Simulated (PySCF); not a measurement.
# [Yb(COT)2]−: forces at shaken geometries

How stiff is [Yb(COT)2]−? Its atoms are displaced at random by several amounts. It is a constructed species; whether it can be made isn't addressed.

The runs use PySCF 2.14.0; TPSS, Yb lcecp-1-SVP with ECP59, C def2-SVP, H def2-SVP; scalar-relativistic core potentials, no spin–orbit coupling.

2 further runs of the same task are left out: 1 for a known fault of the program, 1 that didn't finish. Runs told in other sessions of the task aren't counted.

**1. The system as given**

33 atoms, charge -1, spin multiplicity 1.

Bond lengths: Yb1–C2 2.652 Å, Yb1–C3 2.652 Å, Yb1–C4 2.652 Å, Yb1–C5 2.652 Å, Yb1–C6 2.652 Å, Yb1–C7 2.652 Å, Yb1–C8 2.652 Å, Yb1–C9 2.652 Å, Yb1–C18 2.652 Å, Yb1–C19 2.652 Å, Yb1–C20 2.652 Å, Yb1–C21 2.652 Å, Yb1–C22 2.652 Å, Yb1–C23 2.652 Å, Yb1–C24 2.652 Å, Yb1–C25 2.652 Å, C2–C3 1.423 Å, C2–C9 1.423 Å and more. Angles: C2–Yb1–C3 31.1°, C2–Yb1–C4 59.4°, C2–Yb1–C5 80.7°, C2–Yb1–C6 89.0°, C2–Yb1–C7 80.7°, C2–Yb1–C8 59.4°, C2–Yb1–C9 31.1°, C2–Yb1–C18 94.8°, C2–Yb1–C19 112.5°, C2–Yb1–C20 139.0°, C2–Yb1–C21 169.6°, C2–Yb1–C22 159.0°, C2–Yb1–C23 129.4°, C2–Yb1–C24 105.2°, C2–Yb1–C25 92.0°, C3–Yb1–C4 31.1°, C3–Yb1–C5 59.4°, C3–Yb1–C6 80.7° and more.

As a file:

```
Yb    0.00000    0.00000    0.00000
C     1.79503    0.48226    1.89159
C     0.92827    1.61029    1.89159
C    -0.48226    1.79503    1.89159
C    -1.61029    0.92827    1.89159
C    -1.79503   -0.48226    1.89159
C    -0.92827   -1.61029    1.89159
C     0.48226   -1.79503    1.89159
C     1.61029   -0.92827    1.89159
H     2.84927    0.76543    1.77875
H     1.47350    2.55598    1.77875
H    -0.76543    2.84927    1.77875
H    -2.55598    1.47350    1.77875
H    -2.84927   -0.76543    1.77875
H    -1.47350   -2.55598    1.77875
H     0.76543   -2.84927    1.77875
H     2.55598   -1.47350    1.77875
C     1.79503   -0.48226   -1.89159
C     0.92827   -1.61029   -1.89159
C    -0.48226   -1.79503   -1.89159
C    -1.61029   -0.92827   -1.89159
C    -1.79503    0.48226   -1.89159
C    -0.92827    1.61029   -1.89159
C     0.48226    1.79503   -1.89159
C     1.61029    0.92827   -1.89159
H     2.84927   -0.76543   -1.77875
H     1.47350   -2.55598   -1.77875
H    -0.76543   -2.84927   -1.77875
H    -2.55598   -1.47350   -1.77875
H    -2.84927    0.76543   -1.77875
H    -1.47350    2.55598   -1.77875
H     0.76543    2.84927   -1.77875
H     2.55598    1.47350   -1.77875
```

Formal oxidation states: Yb +3. Ligands: COT is cyclooctatetraene. Each metal's 13 4f electrons lie in its core potential, so multiplicities, spins and levels count the valence alone. An earlier session relaxed this geometry at TPSS, Yb lcecp-1-SVP with ECP59, C def2-SVP, H def2-SVP (singlet, point group D8).

Its energy there is -658.508142 Eh.

**2. Atoms moved at random, σ = 0.06 Å**

File run.py (the lines that set the calculation):

```python
mol = gto.M(atom='''
Yb     0.02314     0.02816    -0.03048
C      1.86539     0.52864     1.86628
C      0.93296     1.72304     1.93096
C     -0.47002     1.61991     1.93608
C     -1.74310     1.00882     1.90647
C     -1.77756    -0.48031     1.86005
C     -0.92502    -1.53020     1.79172
C      0.60898    -1.79844     1.86765
C      1.66291    -0.96012     1.94791
H      2.84958     0.76091     1.73962
H      1.48842     2.56011     1.76099
H     -0.70183     2.84427     1.86986
H     -2.60576     1.55017     1.81369
H     -2.83088    -0.68010     1.72459
H     -1.40569    -2.64316     1.80824
H      0.76386    -2.85381     1.83234
H      2.54359    -1.41556     1.76187
C      1.72112    -0.41108    -1.94993
C      0.80218    -1.55026    -1.84430
C     -0.46252    -1.74734    -1.84027
C     -1.70529    -1.03614    -1.94172
C     -1.66754     0.43005    -1.88866
C     -0.87238     1.57851    -1.84520
C      0.55921     1.64735    -1.91553
C      1.55307     0.82801    -1.79814
H      2.76993    -0.75129    -1.79359
H      1.46048    -2.42477    -1.85686
H     -0.79004    -2.92869    -1.69426
H     -2.52693    -1.43728    -1.76535
H     -2.90468     0.83094    -1.86840
H     -1.53089     2.49818    -1.74780
H      0.72146     2.72358    -1.82485
H      2.59385     1.48791    -1.81300''',
    basis={'Yb': 'lcecp-1-SVP', 'C': 'def2-SVP', 'H': 'def2-SVP'},
    ecp={'Yb': 'lcecp-1-SVP'},
    charge=-1, spin=0)
mf = dft.RKS(mol, xc='TPSS')
mf.grids.atom_grid = (50, 194)  # f atoms: unpruned, at least (60, 302)
mf = mf.density_fit()  # fitting sets: Yb AutoAux, C def2-universal-JKFIT, H def2-universal-JKFIT
mf.conv_tol = 1e-08; mf.max_cycle = 55
mf.kernel(dm0)  # dm0: the density of the relaxed state
```

On the command line:

```console
$ OMP_NUM_THREADS=8 python run.py
```

Log:

```text
init E= -658.314365354482
  HOMO = -0.0688602278195984  LUMO = 0.0119419191917718  gap/eV = 2.19874
cycle= 1 E= -658.188546113153  delta_E= 0.126  |g|= 0.46  |ddm|= 2.26
  HOMO = 0.0362086509777044  LUMO = 0.0982719446267524  gap/eV = 1.68883
cycle= 2 E= -657.916333463606  delta_E= 0.272  |g|= 1.05  |ddm|= 2.79
  HOMO = 0.0129856815638085  LUMO = 0.0895269960786429  gap/eV = 2.08280
cycle= 3 E= -658.242581200644  delta_E= -0.326  |g|= 0.189  |ddm|= 2.05
  HOMO = 0.00406371021944985  LUMO = 0.0842365130684648  gap/eV = 2.18161
cycle= 4 E= -658.251644270105  delta_E= -0.00906  |g|= 0.0738  |ddm|= 0.433
  HOMO = 0.00461937881472352  LUMO = 0.0855223434317338  gap/eV = 2.20148
cycle= 5 E= -658.253183704519  delta_E= -0.00154  |g|= 0.0227  |ddm|= 0.152
  HOMO = 0.00511003862493808  LUMO = 0.0852375663506386  gap/eV = 2.18038
cycle= 6 E= -658.253303020349  delta_E= -0.000119  |g|= 0.012  |ddm|= 0.0494
  HOMO = 0.00501830364643396  LUMO = 0.0851176624100596  gap/eV = 2.17961
cycle= 7 E= -658.253343129991  delta_E= -4.01e-05  |g|= 0.00365  |ddm|= 0.0227
  HOMO = 0.00494187891323605  LUMO = 0.0851976617884329  gap/eV = 2.18387
cycle= 8 E= -658.253346921073  delta_E= -3.79e-06  |g|= 0.00127  |ddm|= 0.00794
  HOMO = 0.00493792525042913  LUMO = 0.0851923315948859  gap/eV = 2.18383
cycle= 9 E= -658.253347360938  delta_E= -4.4e-07  |g|= 0.000438  |ddm|= 0.00262
  HOMO = 0.00494295817121682  LUMO = 0.0851847907361147  gap/eV = 2.18349
cycle= 10 E= -658.253347416861  delta_E= -5.59e-08  |g|= 0.000106  |ddm|= 0.000899
  HOMO = 0.00494705981822996  LUMO = 0.0851908869742051  gap/eV = 2.18355
cycle= 11 E= -658.253347419673  delta_E= -2.81e-09  |g|= 4.79e-05  |ddm|= 0.000264
  HOMO = 0.0049436227215427  LUMO = 0.0851863216203093  gap/eV = 2.18352
Extra cycle  E= -658.253347416879  delta_E= 2.79e-09  |g|= 0.000108  |ddm|= 0.000243
converged SCF energy = -658.253347416879
```

Run time: 40 s. Hardware: 8 threads of Arm Neoverse V2, shared host.

Read off: E = -658.253347 Eh (+6.933 eV from the relaxed state), HOMO 0.13 eV, LUMO 2.32 eV, Mulliken charge on Yb1 +0.35 e, largest force component 10.554 eV/Å. The highest filled level lies above zero; it isn't the detachment energy.

| atom | Fx | Fy | Fz (eV/Å) |
| --- | --- | --- | --- |
| Yb1 | -0.098 | -0.140 | 1.182 |
| C2 | -4.606 | -1.444 | 0.627 |
| C3 | 0.108 | -7.681 | 0.169 |
| C4 | -1.016 | 7.645 | -0.053 |
| C5 | 5.326 | -5.453 | 0.348 |
| C6 | -2.816 | 3.875 | -0.072 |
| C7 | 3.226 | -5.134 | 0.830 |
| C8 | -5.565 | 0.587 | 0.125 |
| C9 | -0.718 | 5.579 | -0.164 |
| H10 | 3.179 | 0.835 | -0.375 |
| H11 | 0.955 | 3.131 | -0.365 |
| H12 | 0.019 | -2.439 | 0.025 |
| H13 | -2.363 | 1.473 | -0.266 |
| H14 | -0.651 | -1.026 | -0.077 |
| H15 | 0.655 | 2.673 | -0.322 |
| H16 | 0.411 | -0.927 | -0.190 |
| H17 | 3.580 | -1.793 | -0.384 |
| C18 | 1.619 | -10.052 | 0.375 |
| C19 | 8.170 | 1.275 | -0.910 |
| C20 | -9.236 | -5.408 | -0.023 |
| C21 | 10.554 | 6.935 | -0.927 |
| C22 | -6.474 | -0.310 | -0.446 |
| C23 | -0.362 | -0.692 | -0.528 |
| C24 | -6.290 | 6.406 | 0.381 |
| C25 | 6.667 | 7.461 | -0.674 |
| H26 | -0.490 | -0.082 | -0.238 |
| H27 | -0.324 | -0.385 | 0.281 |
| H28 | 1.052 | 2.462 | -0.289 |
| H29 | -7.882 | -4.100 | 1.545 |
| H30 | 3.182 | -1.156 | 0.148 |
| H31 | 1.397 | -0.662 | -0.163 |
| H32 | 0.923 | 0.216 | 0.085 |
| H33 | -2.132 | -1.667 | 0.346 |

**3. Atoms moved at random, σ = 0.03 Å**

File run.py (the lines that set the calculation):

```python
mol = gto.M(atom='''
Yb    -0.03527     0.00777     0.01277
C      1.80453     0.47638     1.89585
C      0.91379     1.55585     1.91655
C     -0.44505     1.82323     1.87811
C     -1.65782     0.98934     1.88241
C     -1.82179    -0.49806     1.87105
C     -0.99092    -1.60625     1.86011
C      0.46496    -1.77303     1.89775
C      1.61550    -0.97115     1.89652
H      2.90565     0.75968     1.77803
H      1.51851     2.57084     1.79961
H     -0.73562     2.86301     1.76343
H     -2.53868     1.46256     1.80108
H     -2.86909    -0.73943     1.80486
H     -1.43622    -2.55110     1.79800
H      0.75202    -2.81915     1.80033
H      2.53828    -1.43446     1.75444
C      1.73672    -0.47669    -1.88761
C      0.96920    -1.61321    -1.80206
C     -0.52388    -1.85811    -1.89179
C     -1.59360    -0.92954    -1.86976
C     -1.77509     0.43092    -1.90794
C     -0.93528     1.66564    -1.89482
C      0.47753     1.74767    -1.92738
C      1.61833     0.92150    -1.88795
H      2.83681    -0.77543    -1.78831
H      1.48570    -2.55121    -1.76050
H     -0.78393    -2.84658    -1.80367
H     -2.53956    -1.48166    -1.78274
H     -2.83086     0.73131    -1.76419
H     -1.45883     2.53226    -1.81076
H      0.74513     2.90177    -1.81131
H      2.58883     1.48532    -1.82011''',
    basis={'Yb': 'lcecp-1-SVP', 'C': 'def2-SVP', 'H': 'def2-SVP'},
    ecp={'Yb': 'lcecp-1-SVP'},
    charge=-1, spin=0)
mf = dft.RKS(mol, xc='TPSS')
mf.grids.atom_grid = (50, 194)  # f atoms: unpruned, at least (60, 302)
mf = mf.density_fit()  # fitting sets: Yb AutoAux, C def2-universal-JKFIT, H def2-universal-JKFIT
mf.conv_tol = 1e-08; mf.max_cycle = 55
mf.kernel(dm0)  # dm0: the density of the relaxed state
```

On the command line:

```console
$ OMP_NUM_THREADS=8 python run.py
```

Log:

```text
init E= -658.451092847458
  HOMO = -0.010483983831761  LUMO = 0.0802953767683388  gap/eV = 2.47023
cycle= 1 E= -658.434116153692  delta_E= 0.017  |g|= 0.19  |ddm|= 1.13
  HOMO = 0.00969324402629511  LUMO = 0.102781292785107  gap/eV = 2.53305
cycle= 2 E= -658.391060233581  delta_E= 0.0431  |g|= 0.412  |ddm|= 1.12
  HOMO = 0.00536232759899047  LUMO = 0.0958409777111129  gap/eV = 2.46205
cycle= 3 E= -658.442558729127  delta_E= -0.0515  |g|= 0.103  |ddm|= 0.846
  HOMO = 0.00243325876445202  LUMO = 0.0936440157765368  gap/eV = 2.48197
cycle= 4 E= -658.445424723339  delta_E= -0.00287  |g|= 0.0278  |ddm|= 0.176
  HOMO = 0.00289409297491511  LUMO = 0.0942094488564553  gap/eV = 2.48482
cycle= 5 E= -658.445637413964  delta_E= -0.000213  |g|= 0.00742  |ddm|= 0.0557
  HOMO = 0.00301330693620244  LUMO = 0.0942938807428213  gap/eV = 2.48387
cycle= 6 E= -658.445650889572  delta_E= -1.35e-05  |g|= 0.00348  |ddm|= 0.0161
  HOMO = 0.00297258452256709  LUMO = 0.0942324901772995  gap/eV = 2.48331
cycle= 7 E= -658.445654213949  delta_E= -3.32e-06  |g|= 0.00128  |ddm|= 0.00732
  HOMO = 0.00294309754391956  LUMO = 0.0942212447907647  gap/eV = 2.48380
cycle= 8 E= -658.445654633883  delta_E= -4.2e-07  |g|= 0.000554  |ddm|= 0.00279
  HOMO = 0.0029451441252703  LUMO = 0.0942253626277854  gap/eV = 2.48386
cycle= 9 E= -658.445654717375  delta_E= -8.35e-08  |g|= 0.000194  |ddm|= 0.00112
  HOMO = 0.00294910732708228  LUMO = 0.0942249061221148  gap/eV = 2.48374
cycle= 10 E= -658.445654729334  delta_E= -1.2e-08  |g|= 3.85e-05  |ddm|= 0.000359
  HOMO = 0.00294927902638587  LUMO = 0.0942249732523486  gap/eV = 2.48374
cycle= 11 E= -658.44565472972  delta_E= -3.87e-10  |g|= 1.26e-05  |ddm|= 8.33e-05
  HOMO = 0.00294889319239743  LUMO = 0.0942254842478043  gap/eV = 2.48376
Extra cycle  E= -658.445654729574  delta_E= 1.46e-10  |g|= 2.53e-05  |ddm|= 5.21e-05
converged SCF energy = -658.445654729574
```

Run time: 40 s. Hardware: 8 threads of Arm Neoverse V2, shared host.

It gives: E = -658.445655 Eh (+1.700 eV from the relaxed state), HOMO 0.08 eV, LUMO 2.56 eV, Mulliken charge on Yb1 +0.36 e, largest force component 5.863 eV/Å. The highest filled level lies above zero; it isn't the detachment energy.

```csv
atom,Fx,Fy,Fz (eV/Å)
Yb1,0.019,-0.035,-0.067
C2,1.237,-1.704,-0.087
C3,2.281,3.160,-0.332
C4,-3.000,-1.241,0.197
C5,5.057,-3.892,0.269
C6,-0.299,3.200,0.177
C7,3.289,0.864,0.476
C8,-1.007,-0.429,-0.071
C9,-1.509,3.148,0.188
H10,-1.367,-0.241,0.144
H11,-1.078,-1.815,0.203
H12,0.206,0.454,-0.026
H13,-3.453,2.108,-0.387
H14,-0.748,-0.241,-0.146
H15,-1.144,-1.564,-0.218
H16,-0.154,-0.407,-0.087
H17,1.675,-1.376,-0.194
C18,3.449,-0.273,0.268
C19,-4.373,-1.041,-0.762
C20,3.485,3.764,0.249
C21,-0.110,-2.245,-0.337
C22,-0.173,3.871,0.277
C23,1.358,-5.863,-0.439
C24,0.048,3.955,0.437
C25,0.068,0.695,-0.168
H26,-1.066,0.419,-0.067
H27,0.615,-0.633,0.190
H28,-0.717,-2.747,0.324
H29,-0.160,0.127,0.046
H30,0.169,-0.178,-0.090
H31,-1.659,2.821,0.278
H32,-0.139,-2.132,-0.237
H33,-0.800,-0.531,-0.008
```

**4. Atoms moved at random, σ = 0.1 Å**

File run.py (the lines that set the calculation):

```python
mol = gto.M(atom='''
Yb    -0.03615    -0.08492    -0.08634
C      1.61717     0.42393     1.98641
C      0.76642     1.77305     1.94784
C     -0.23322     1.95238     1.76747
C     -1.66582     0.95512     1.80139
C     -1.89955    -0.49894     1.97846
C     -0.76662    -1.50146     1.92983
C      0.35730    -1.92400     1.75980
C      1.55665    -1.01667     2.01346
H      2.75206     0.68166     1.88906
H      1.49966     2.50624     2.04060
H     -0.70311     2.77497     1.76868
H     -2.63794     1.45057     2.01301
H     -2.92730    -0.56687     1.72401
H     -1.54263    -2.52453     1.77775
H      0.68168    -2.72012     1.60675
H      2.58634    -1.47904     1.80361
C      1.87646    -0.56643    -2.02162
C      0.95931    -1.54345    -1.76543
C     -0.43599    -1.79507    -2.05616
C     -1.39552    -0.97435    -1.81791
C     -1.82991     0.37288    -1.84177
C     -0.88200     1.61543    -1.99230
C      0.55250     1.81924    -1.83923
C      1.53781     0.99870    -1.97602
H      3.10020    -0.72855    -1.77119
H      1.44229    -2.56842    -1.80998
H     -0.81793    -2.81309    -1.89794
H     -2.56640    -1.47242    -1.95935
H     -2.77149     0.78620    -1.62078
H     -1.51639     2.45036    -1.86530
H      0.80150     2.85321    -1.77781
H      2.54063     1.36435    -1.70899''',
    basis={'Yb': 'lcecp-1-SVP', 'C': 'def2-SVP', 'H': 'def2-SVP'},
    ecp={'Yb': 'lcecp-1-SVP'},
    charge=-1, spin=0)
mf = dft.RKS(mol, xc='TPSS')
mf.grids.atom_grid = (50, 194)  # f atoms: unpruned, at least (60, 302)
mf = mf.density_fit()  # fitting sets: Yb AutoAux, C def2-universal-JKFIT, H def2-universal-JKFIT
mf.conv_tol = 1e-08; mf.max_cycle = 55
mf.kernel(dm0)  # dm0: the density of the relaxed state
```

On the command line:

```console
$ OMP_NUM_THREADS=8 python run.py
```

Log:

```text
init E= -657.810397866455
  HOMO = -0.173046640782657  LUMO = -0.109292698547581  gap/eV = 1.73483
cycle= 1 E= -657.65689141164  delta_E= 0.154  |g|= 0.83  |ddm|= 3.42
  HOMO = 0.132543899427236  LUMO = 0.135078746952445  gap/eV = 0.06898
cycle= 2 E= -656.782215103919  delta_E= 0.875  |g|= 1.79  |ddm|= 7.76
  HOMO = 0.0328241761830856  LUMO = 0.0926344475721788  gap/eV = 1.62752
cycle= 3 E= -657.801746905337  delta_E= -1.02  |g|= 0.428  |ddm|= 6.92
  HOMO = 0.0277918139234963  LUMO = 0.0829545698282974  gap/eV = 1.50106
cycle= 4 E= -657.838511726846  delta_E= -0.0368  |g|= 0.277  |ddm|= 1.22
  HOMO = 0.0319540044568658  LUMO = 0.0852027955545989  gap/eV = 1.44897
cycle= 5 E= -657.857085296984  delta_E= -0.0186  |g|= 0.151  |ddm|= 0.697
  HOMO = 0.0328761578510619  LUMO = 0.0866720583766476  gap/eV = 1.46386
cycle= 6 E= -657.863828602753  delta_E= -0.00674  |g|= 0.0456  |ddm|= 0.317
  HOMO = 0.0324295018356917  LUMO = 0.0868802318422723  gap/eV = 1.48168
cycle= 7 E= -657.864359270639  delta_E= -0.000531  |g|= 0.0226  |ddm|= 0.121
  HOMO = 0.0325480325208805  LUMO = 0.0865678914713932  gap/eV = 1.46996
cycle= 8 E= -657.864510221121  delta_E= -0.000151  |g|= 0.00505  |ddm|= 0.0438
  HOMO = 0.0324098263769343  LUMO = 0.0866113083013431  gap/eV = 1.47490
cycle= 9 E= -657.864515704343  delta_E= -5.48e-06  |g|= 0.00262  |ddm|= 0.0116
  HOMO = 0.0323983922364803  LUMO = 0.0866144573183316  gap/eV = 1.47529
cycle= 10 E= -657.864517737589  delta_E= -2.03e-06  |g|= 0.00071  |ddm|= 0.00528
  HOMO = 0.0324159814542764  LUMO = 0.0866039746686269  gap/eV = 1.47453
cycle= 11 E= -657.864517868828  delta_E= -1.31e-07  |g|= 0.000263  |ddm|= 0.0016
  HOMO = 0.032417156323989  LUMO = 0.086609009271875  gap/eV = 1.47464
cycle= 12 E= -657.864517886673  delta_E= -1.78e-08  |g|= 0.000106  |ddm|= 0.000586
  HOMO = 0.032415123562215  LUMO = 0.0866070295735195  gap/eV = 1.47464
cycle= 13 E= -657.864517890088  delta_E= -3.42e-09  |g|= 2.97e-05  |ddm|= 0.00022
  HOMO = 0.0324181374698611  LUMO = 0.0866081468251885  gap/eV = 1.47459
Extra cycle  E= -657.864517888801  delta_E= 1.29e-09  |g|= 7.07e-05  |ddm|= 0.000157
converged SCF energy = -657.864517888801
```

Wall time 45 s (8 threads of Arm Neoverse V2, shared host).

Read off: E = -657.864518 Eh (+17.514 eV from the relaxed state), HOMO 0.88 eV, LUMO 2.36 eV, Mulliken charge on Yb1 +0.41 e, largest force component 45.615 eV/Å. The highest filled level lies above zero; it isn't the detachment energy.

| atom | Fx | Fy | Fz (eV/Å) |
| --- | --- | --- | --- |
| Yb1 | 0.341 | 0.779 | 1.713 |
| C2 | 1.938 | 1.472 | 0.010 |
| C3 | 44.673 | -12.828 | 7.213 |
| C4 | -45.615 | -0.077 | -6.184 |
| C5 | 2.132 | -0.007 | 0.264 |
| C6 | 6.414 | 2.609 | -0.475 |
| C7 | -20.250 | 0.291 | 0.600 |
| C8 | 11.028 | 12.397 | 2.296 |
| C9 | -0.791 | -0.307 | -1.868 |
| H10 | -1.804 | 0.098 | 0.274 |
| H11 | 1.623 | 1.781 | -0.017 |
| H12 | -3.422 | 6.996 | -0.384 |
| H13 | 0.749 | 0.867 | -0.593 |
| H14 | -1.198 | -1.814 | 0.018 |
| H15 | 1.583 | 1.938 | 0.248 |
| H16 | 4.451 | -13.950 | -2.435 |
| H17 | -1.314 | 0.382 | 0.357 |
| C18 | 1.990 | 5.404 | 1.280 |
| C19 | 0.441 | -5.112 | -2.242 |
| C20 | 5.162 | -3.389 | 0.864 |
| C21 | -12.621 | 3.459 | -1.339 |
| C22 | 6.129 | 3.175 | -0.957 |
| C23 | -0.673 | -3.232 | 1.067 |
| C24 | -7.083 | 2.398 | -0.961 |
| C25 | 7.912 | -7.462 | 0.379 |
| H26 | -3.497 | 0.235 | -0.727 |
| H27 | -0.089 | 0.776 | 0.562 |
| H28 | 0.878 | -0.353 | -0.232 |
| H29 | 2.958 | 0.338 | 0.890 |
| H30 | -1.788 | -0.388 | 0.196 |
| H31 | -0.469 | 1.613 | 0.273 |
| H32 | 0.287 | 1.208 | 0.265 |
| H33 | -0.074 | 0.704 | -0.355 |

**5. The displacements side by side**

| σ (Å) | energy rise (eV) | harmonic estimate −½ F·u (eV) | largest force component (eV/Å) |
| --- | --- | --- | --- |
| 0.06 | 6.933 | 7.007 | 10.55 |
| 0.03 | 1.700 | 1.692 | 5.86 |
| 0.1 | 17.514 | 19.228 | 45.61 |

Every displacement raises the energy. For a harmonic well the rise equals −½ F·u; the two differ by at most 10 % here (a move with σ = 0.1 Å), from anharmonicity, the grid and the small forces left at the relaxed point. The largest moves cost over 1 eV, far outside the harmonic range, so agreement there can come from errors that cancel between squeezed and stretched bonds. These are double-zeta-type bases without diffuse functions. Spin–orbit coupling is left out. The core potential fixes the 4f count, so no charge can pass from the ligands into that shell.
